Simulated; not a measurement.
# WCl4: a closer look at a trial structure

This session takes a relaxed cell of WCl4 and sets out to see whether it has a gap, which orbitals make up the states near it and how charge is shared, tighten the relaxation and compute its phonons.

Computed with an electronic-structure code (DFT PBE, scalar-relativistic, plane waves, PAW, unless a step's input says otherwise).

3 further runs of the same task are left out: 2 that didn't finish, 1 set aside as unsound or not needed.

**1. The system as given**

Symmetry: P4/mmm, No. 123, tetragonal system. Conventional cell: a = 4.246 Å, b = 4.246 Å, c = 7.309 Å, α = 90.00°, β = 90.00°, γ = 90.00°. Around W (site symmetry 4/mmm) lie 8 Cl at 2.57 Å. Cl (site symmetry 2mm) is surrounded by 2 W at 2.57 Å.

Structure file:

```cif
data_structure
_symmetry_space_group_name_H-M 'P4/mmm'
_symmetry_Int_Tables_number 123
_cell_length_a 4.2457
_cell_length_b 4.2457
_cell_length_c 7.3094
_cell_angle_alpha 90.000
_cell_angle_beta 90.000
_cell_angle_gamma 90.000
_cell_volume 131.76
loop_
_atom_site_label
_atom_site_type_symbol
_atom_site_symmetry_multiplicity
_atom_site_Wyckoff_symbol
_atom_site_fract_x
_atom_site_fract_y
_atom_site_fract_z
_atom_site_occupancy
W1 W 1 a 0.00000 0.00000 0.00000 1
Cl1 Cl 4 i 0.50000 0.00000 0.19854 1
```

It is the end of an earlier relaxation with the same method, from a generated guess; it is a trial structure. At a tolerance of 0.02 Å it has space group P4/mmm (No. 123); it has 26.35 Å³/atom, an uncorrected energy of -0.43 eV/atom over the elements.

**2. Static run: bands, density of states and charges**

input.yaml reads:

```yaml
crystal:
  lattice:
    - [4.2457203766, 0.0, 0.0]
    - [0.0, 4.2457203766, 0.0]
    - [0.0, 0.0, 7.3094495978]
  atoms:
    - { symbol: W, position: [0.0, 0.0, 0.0], spin: 1.52 }
    - { symbol: Cl, position: [0.5, 0.0, 0.1985405155] }
    - { symbol: Cl, position: [0.0, 0.5, 0.8014594845] }
    - { symbol: Cl, position: [0.5, 0.0, 0.8014594845] }
    - { symbol: Cl, position: [0.0, 0.5, 0.1985405155] }
basis:
  ecutwfc: 420
kpoints:
  mp_grid: { grid: [8, 8, 6] }
  band_path:
    path:
      - [[0.0, 0.0, 0.0], [0.0, 0.5, 0.0], [0.5, 0.5, 0.0], [0.0, 0.0, 0.0], [0.0, 0.0, 0.5], [0.0, 0.5, 0.5], [0.5, 0.5, 0.5], [0.0, 0.0, 0.5]]
      - [[0.0, 0.5, 0.0], [0.0, 0.5, 0.5]]
      - [[0.5, 0.5, 0.0], [0.5, 0.5, 0.5]]
    npoints: 14
hamiltonian:
  xc: pbe
scf:
  occupations: { method: gaussian, width: 0.01 }
  n_extra_bands: 12
output:
  forces: true
  stress: true
  eigenvalues: true
  populations: true
  dos: { projected: true, de: 0.02, nscf_kmesh: { grid: [10, 10, 8] } }
  bader: true
  write_density: true
  write_potential: true
  elf: true
  volumetric_format: npy
magnetization:
  spin_polarized: true
checkpoint:
  read: start.run
  write: ck
  compress: false
  write_wavefunctions: false
  write_every: 100000
```

Run with:

```
$ dft run input.yaml --threads 1 --pin off --max-ram 2048MiB --backend cpu --events-out ev --progress --plain --runs-dir out
```

The log of the run:

```text
Warning: checkpoint.read: spin seed differs: saved 6a2b4ff55f6b…, current e897fa65efdb…; the loaded state replaces the seed-built initial guess (but the starting_ns of a DFT+U solve that opens without the state's occupation matrices), so the run may converge into the producing seed's basin, or, where the symmetry group that follows from this deck's starting moments and starting_ns does not hold the saved magnetisation, lose that magnetisation at its first build. Where atoms have moved since the state was saved, this difference can also decide whether moments are moved with them. A self-consistent run of this deck without the state starts from its starting moments and, under a DFT+U term, its starting_ns
Warning: RAYON_NUM_THREADS=1 ignored (pool sized by the plan → 1); use --threads N
scf.n_extra_bands = 12 over 21 filled bands (N_el = 42.0): the run solves 33 bands
Engine: dft, aarch64-unknown-linux-gnu
Pseudopotentials: kind: paw
Pseudopotential: W, paw, valence charge 14, recommended cutoff 420 eV (normal), W.paw
Pseudopotential: Cl, paw, valence charge 7, recommended cutoff 420 eV (normal), Cl.paw
Functional definition: PBE
  parameter kappa = 0.804
  parameter beta = 0.06672455060314922
  exchange = pbe_x(kappa = kappa, mu = beta*pi^2/3)
  correlation = pbe_c(beta = beta)
Crystal: 5 atoms, lattice volume = 131.761 Å³
Basis set: ecut = 420 eV, 2513 PW (Γ), exchange–correlation on 60×60×100 points (8 copies of the dense FFT grid, shifted against one another)
Bands: 33, of which v1, the nominal top of the filled ones, is band 21 counted from 1 (20 counted from 0)
Symmetry: 16 space group operations
Space group: P4/mmm (ITA 123), of the structure as read, at distance tolerance 5.1e-5 Å
Magnetic group: BNS 123.339 (UNI 999), of the structure as read, at distance tolerance 5.1e-5 Å
k-points: 60 of 384
Non-local potential: W, projectors of the file, l = 0: 3, l = 1: 2, l = 2: 2, l = 3: 1
Non-local potential: Cl, projectors of the file, l = 0: 2, l = 1: 2, l = 2: 2
PAW form: soft (Blöchl's): semilocal exchange-correlation on the pseudo side does not see the compensation charge
PAW one-centre angular grid: W, 590 points (default); XC on 64 Gauss nodes
PAW one-centre angular grid: Cl, 110 points (default); XC on 64 Gauss nodes
Initial density: read from a saved state, or passed on in memory by an earlier SCF of this step, an earlier step, the calling program or the single point that the run made first
Stability of the state it starts from, as read at its close in the collinear treatment: not read negative (Ritz values of 1 − χ₀K, real part plus size of imaginary part, from 1.0 to 1.0, by its mixing steps under the symmetry group of the SCF that read it); its run was given moments
Starting moments: Σ|m| = 1.52 μB on 1 of 5 sites; this step starts from the density that it was given
Initial wavefunctions: pseudopotential atomic-orbital guess
Functional: x = pbe(κ = 0.804, μ = 0.2195149727645171), c = pbe(β = 0.06672455060314922)
iter 1 solved again at ethr=1.23e-7 eV; its pass at ethr=3.10e-3 eV (dr2=5.18e-5 eV) is discarded
SCF iter   1: F=—  HF=-14704.732580 eV  |F-HF|=—  |Δ(HF+E_count)|=         —  Δρ=2.86e-7 (↑2.51e-7 ↓2.86e-7)  dr2=3.13e-10  dr2_m=8.81e-12  M=2.000 μB ∫|m|=2.208 μB  β_m=0.30  ethr=1.23e-7  ⟨swp⟩=4.4  Hψ=32918  notcnv=0  defer=1
eigensolver tolerance schedule: the retry pair's looser diagonalisation over-reported the residual by 165482.14 of it (diagonalisation noise at an unbounded share of the residual, at the tolerance the schedule requests for it); recorded, not acted on — ethr = c·dr2/N_el stays at c = 1.0e-1
preconditioner: auto → Resta (q_TF=auto, 2.255 Å⁻¹)  ε∞=3.4  [insulator: Δε(μ)=0.214 eV  Ē_g=12.272 eV  σ=0.010 eV  W_gap=1.00  n_scr=20 (ndim 8)  ℏωp=18.9 eV  f_vac=0.218  D(μ)=0.00/eV (n_scr^D=0)  ε∞_Penn≈3.4]
spin=Collinear: Resta preconditioning applied to the charge; magnetization (m = ρ↑ − ρ↓) channel mixes plain (no charge-response kernel on spin).
SCF iter   2: F=-14704.732580 eV  HF=-14704.732580 eV  |F-HF|=2.96e-10  |Δ(HF+E_count)|=   2.66e-7  Δρ=1.14e-7 (↑1.09e-7 ↓1.14e-7)  dr2=1.18e-10  dr2_m=8.82e-13  M=2.000 μB ∫|m|=2.208 μB  ethr=1.00e-12  ⟨swp⟩=11.6  Hψ=25279  notcnv=0
SCF 1 converged in 2 iterations: F = -14704.732580 eV  dr2 = 1.18e-10
NSCF: frozen V_eff on 129 k-points
NSCF: frozen V_eff on 105 k-points
SCF converged after 2 iterations
Magnetization: 2.0000 μB (22.0000 up, 20.0000 down)
Absolute magnetization: 2.2060 μB (∫|ρ↑−ρ↓|, with the PAW one-centre terms)
Spin contamination: 0.0171 ħ² per cell (⟨S²⟩ above its minimum at these occupations)
Per-site moments (μB) at R_I (Å): [(1.3773533449486945, 1.0607411919415466), (0.006795959504638564, 1.0607411919415468), (0.006795959504638544, 1.0607411919415466), (0.006795959504638608, 1.0607411919415466), (0.00679595950463854, 1.0607411919415468)]
Free energy (F): -14704.732580 eV
Harris-Foulkes:  -14704.732580 eV  (|F-HF|=2.96e-10)
Internal energy: -14704.732580 eV  (E = F + TS)
E sigma→0 (E₀):  -14704.732580 eV
Fermi energy:    4.509902 eV
--- Per-component energies (eV) ---
  E_band       = -415.691538
  E_kinetic    = 1090.748542
  E_local      = -3481.899286  (includes V_loc(G=0)·N_el)
  E_nonlocal   = 115.618876
  E_hartree    = 1347.438991
  E_xc         = -692.489646
  E_vxc        = -723.069928  (∫ρ·V_xc dr)
  E_paw        = -11199.069021  (= ΣΔE_a)
  E_vpaw       = -111.967651  (= ΣTr[D̂ρ^β])
  E_aug_tail   = 0.000298  (compensation charges beyond the density's cutoff)
  E_ewald      = -1885.081334
  E_smearing   = -0.000000  (= −TS)
  E_closure    = 0.000000  (closes the sum)
  Σ components = -14704.732580   (vs F -14704.732580, Δ=0.00e0)
--- Forces (eV/Å), atoms counted from 1 ---
  atom   1  W      0.00000000     0.00000000     0.00000000
  atom   2  Cl    -0.00000000     0.00000000     0.00012628
  atom   3  Cl     0.00000000     0.00000000    -0.00012628
  atom   4  Cl     0.00000000     0.00000000    -0.00012628
  atom   5  Cl    -0.00000000     0.00000000     0.00012628
  max |Σ_I F_I| component: 1.39e-17 eV/Å
--- Stress (GPa, compression-positive) ---
       -0.002946       0.000000       0.000000
        0.000000      -0.002946       0.000000
        0.000000       0.000000       0.009763
  P = ⅓ Tr σ = 0.0013 GPa (0.013 kbar)
--- Band table (eV; the first three rows and the last of 120) ---
  k-point 0 ↑: bands = ["-71.2772", "-35.6111", "-35.4960", "-35.4960", "-12.1839", "-11.2350", "-10.5227", "-9.7078", "-1.7242", "-1.5307", "-1.5307", "-0.6095", "-0.6095", "-0.4096", "1.8679", "2.7758", "2.7758", "2.8238", "2.8238", "2.9527", "2.9713", "3.0186", "6.7926", "6.9569", "6.9569", "8.0307", "9.9028", "10.5155", "11.4964", "11.4964", "11.8124", "13.1703", "13.2930"]
  k-point 1 ↑: bands = ["-71.2772", "-35.6111", "-35.4960", "-35.4960", "-12.1814", "-11.2388", "-10.5212", "-9.7100", "-1.6933", "-1.5328", "-1.5328", "-0.6061", "-0.6061", "-0.3950", "1.7793", "2.7773", "2.7773", "2.8208", "2.8208", "2.9660", "2.9713", "2.9839", "6.8103", "6.9471", "6.9471", "8.1810", "9.8559", "10.5571", "11.5707", "11.5707", "11.6951", "13.2251", "13.2811"]
  k-point 2 ↑: bands = ["-71.2772", "-35.6111", "-35.4960", "-35.4960", "-12.1764", "-11.2464", "-10.5182", "-9.7144", "-1.6285", "-1.5369", "-1.5369", "-0.5993", "-0.5993", "-0.3650", "1.6083", "2.7806", "2.7806", "2.8143", "2.8143", "2.9147", "2.9714", "2.9877", "6.8447", "6.9279", "6.9279", "8.5086", "9.7458", "10.6961", "11.3919", "11.7333", "11.7333", "13.2581", "13.3661"]
  k-point 59 ↓: bands = ["-70.5047", "-34.5767", "-34.4572", "-34.4572", "-11.0279", "-11.0279", "-10.6376", "-10.6376", "-2.8696", "-1.2916", "-1.2311", "-0.1087", "0.1758", "0.1758", "0.8198", "1.5500", "1.5500", "2.9188", "3.7954", "4.1319", "4.8701", "5.7345", "6.0356", "6.0356", "7.2238", "10.0854", "11.6035", "12.2978", "12.5622", "13.3345", "13.3345", "14.3904", "14.3904"]
--- Löwdin populations: 5 sites ---
  site symbol       q [e]    m [muB]
     0      W     12.9158     1.9392
     1     Cl      7.2138     0.0055
     2     Cl      7.2138     0.0055
     3     Cl      7.2138     0.0055
     4     Cl      7.2138     0.0055
  spilling = 0.005455 (of n_electrons = 42.000000)
--- Bader charges: 5 sites ---
  site symbol  charge [e]  shift [e]    m [muB]
     0      W      1.9013     0.0027     1.7666
     1     Cl     -0.4753     0.0007     0.0584
     2     Cl     -0.4753     0.0007     0.0584
     3     Cl     -0.4753     0.0007     0.0584
     4     Cl     -0.4753     0.0007     0.0584
  estimated error of the sums over rays = 6.2e-4 e
```

Run time: 1.7 min. Hardware: 1 thread of Arm Neoverse V2, shared host; peak memory 0.7 GiB.

start.run is the saved state of the run that this one goes on from.

Per atom:

```tsv
atom	moment in the atom's sphere (μB)	Löwdin electrons	Bader charge (e)	Bader volume (Å³)
W1	1.38	12.92	+1.90	14.4
Cl2	0.01	7.21	-0.48	25.2
Cl3	0.01	7.21	-0.48	25.2
Cl4	0.01	7.21	-0.48	25.2
Cl5	0.01	7.21	-0.48	25.2
```

The Löwdin counts miss 0.23 of the 42 electrons, which the atomic orbitals do not span, so they are no charges.

From bands.tsv, the levels nearest the gap at the path's corners, in eV from the valence-band top:

```
point  band 20 up  band 20 dn  band 21 up  band 22 up  band 21 dn  band 22 dn  band 23 up  band 23 dn
    Γ       -1.45       -1.40       -1.43       -1.38        0.21        0.39        2.39        3.05
    X       -1.97       -1.97       -1.40       -0.01        0.24        1.51        1.33        1.93
    M       -0.67       -0.27       -0.33       -0.29        0.45        1.27        1.11        1.70
    Γ       -1.45       -1.40       -1.43       -1.38        0.21        0.39        2.39        3.05
    Z       -1.52       -1.50       -1.43       -1.41        0.26        0.39        2.46        3.05
    R       -2.20       -2.20       -1.39        0.00        0.25        1.52        1.26        1.87
    A       -0.67       -0.27       -0.34       -0.24        0.47        1.33        1.03        1.63
    Z       -1.52       -1.50       -1.43       -1.41        0.26        0.39        2.46        3.05
    X       -1.97       -1.97       -1.40       -0.01        0.24        1.51        1.33        1.93
    R       -2.20       -2.20       -1.39        0.00        0.25        1.52        1.26        1.87
    M       -0.67       -0.27       -0.33       -0.29        0.45        1.27        1.11        1.70
    A       -0.67       -0.27       -0.34       -0.24        0.47        1.33        1.03        1.63
```

Highest filled and lowest empty level along the path:

```
distance (1/Å)  highest filled (eV)  lowest empty (eV)
          0.00                -1.38               0.21
          0.21                -0.80               0.44
          0.42                -0.29               0.53
          0.63                -0.04               0.29
          0.85                -0.03               0.29
          1.06                -0.14               0.57
          1.27                -0.26               0.57
          1.48                -0.27               0.45
          1.78                -0.33               0.70
          2.08                -0.52               0.78
          2.38                -0.98               0.34
          2.59                -1.39               0.22
          2.71                -1.43               0.23
          2.83                -1.41               0.25
          2.96                -1.41               0.26
          3.17                -0.79               0.50
          3.38                -0.28               0.57
          3.59                -0.03               0.31
          3.80                -0.01               0.30
          4.01                -0.12               0.58
          4.22                -0.23               0.59
          4.44                -0.24               0.47
          4.74                -0.30               0.72
          5.03                -0.49               0.82
          5.33                -0.96               0.38
          5.51                -0.01               0.24
          5.64                -0.01               0.24
          5.76                 0.00               0.25
          5.88                 0.00               0.25
          5.97                -0.27               0.45
          6.10                -0.27               0.45
          6.22                -0.25               0.46
          6.34                -0.24               0.47
```

States per cell in windows of 1 eV, from dos.tsv and pdos.tsv (zero at the valence-band top):

| from | to | total | W 5d | Cl 3p |
| --- | --- | --- | --- | --- |
| -7 | -6 | 0.80 | 0.04 | 0.60 |
| -6 | -5 | 5.52 | 1.04 | 4.21 |
| -5 | -4 | 4.88 | 0.60 | 4.12 |
| -4 | -3 | 3.44 | 0.44 | 2.90 |
| -3 | -2 | 4.52 | 0.34 | 4.10 |
| -2 | -1 | 4.78 | 0.79 | 3.92 |
| -1 | 0 | 1.83 | 0.81 | 1.00 |
| 0 | 1 | 1.21 | 1.05 | 0.10 |
| 1 | 2 | 3.11 | 2.09 | 0.81 |
| 2 | 3 | 3.25 | 1.96 | 1.11 |
| 3 | 4 | 0.48 | 0.28 | 0.17 |
| 4 | 5 | 0.76 | 0.01 | 0.15 |
| 5 | 6 | 1.19 | 0.01 | 0.21 |

A further 16 or so states lie below the table's range.

Density in a lattice plane of the grid's cell (edges 4.25 and 7.31 Å, at 0.000 of the third edge), which holds W and Cl.

Ten even steps from ' ' (-0.08 e/Å³) to '@' (5.26 e/Å³):
```
@@%%==..              ..==%%
==--..  ....::::::....  ..--
..      ..::--::--::..      
        ..--::  ::--..      
        ..::--::--::..      
          ..::::::..        
                            
                            
                            
                            
                            
                            
                            
          ..::::::..        
        ..::--::--::..      
        ..--::  ::--..      
..      ..::--::--::..      
==--..  ....::::::....  ..--
@@%%==..              ..==%%
**@@**::              ::**@@
```
Columns run along the first of these edges and rows up along the second, over one cell in 14 and 20 even steps from the bottom left corner. Atoms in the plane (fractional): W at (0.00, 0.00), Cl at (0.50, 0.20), Cl at (0.50, 0.80).

ELF in the same plane.

Values, 12 rows by 6 columns:
```
0.79 0.26 0.71 0.78 0.71 0.26
0.37 0.28 0.84 0.37 0.84 0.28
0.09 0.21 0.81 0.71 0.81 0.21
0.01 0.08 0.71 0.88 0.71 0.08
0.00 0.01 0.24 0.45 0.24 0.01
0.00 0.00 0.00 0.01 0.00 0.00
0.00 0.01 0.24 0.45 0.24 0.01
0.01 0.08 0.71 0.88 0.71 0.08
0.09 0.21 0.81 0.71 0.81 0.21
0.37 0.28 0.84 0.37 0.84 0.28
0.79 0.26 0.71 0.78 0.71 0.26
0.00 0.60 0.13 0.10 0.13 0.60
```
Columns run along the first of these edges and rows up along the second, over one cell in 6 and 12 even steps from the bottom left corner. Atoms in the plane (fractional): W at (0.00, 0.00), Cl at (0.50, 0.20), Cl at (0.50, 0.80).

Both are smooth fields of the valence electrons: close to the nuclei they are not physical.

Spin density (up less down) in a lattice plane of the grid's cell (edges 4.25 and 7.31 Å, at 0.000 of the third edge), which holds W and Cl.

Ten even steps from '0' (-0.02 e/Å³) to '9' (0.66 e/Å³):
```
53110000000113
95100000000015
43100000000013
11000000000001
00000000000000
00000000000000
00000000000000
00000000000000
00000000000000
00000000000000
00000000000000
00000000000000
00000000000000
00000000000000
00000000000000
11000000000001
43100000000013
95100000000015
53110000000113
33421000001243
```
Columns run along the first of these edges and rows up along the second, over one cell in 14 and 20 even steps from the bottom left corner. Atoms in the plane (fractional): W at (0.00, 0.00), Cl at (0.50, 0.20), Cl at (0.50, 0.80).

The highest ELF values outside the cores: 0.91 beside Cl, off the lines to its neighbours, 0.8 Å from Cl; 0.86 in the shell around Cl, 0.7 Å from Cl.

(Continued in part 2 of 2.)
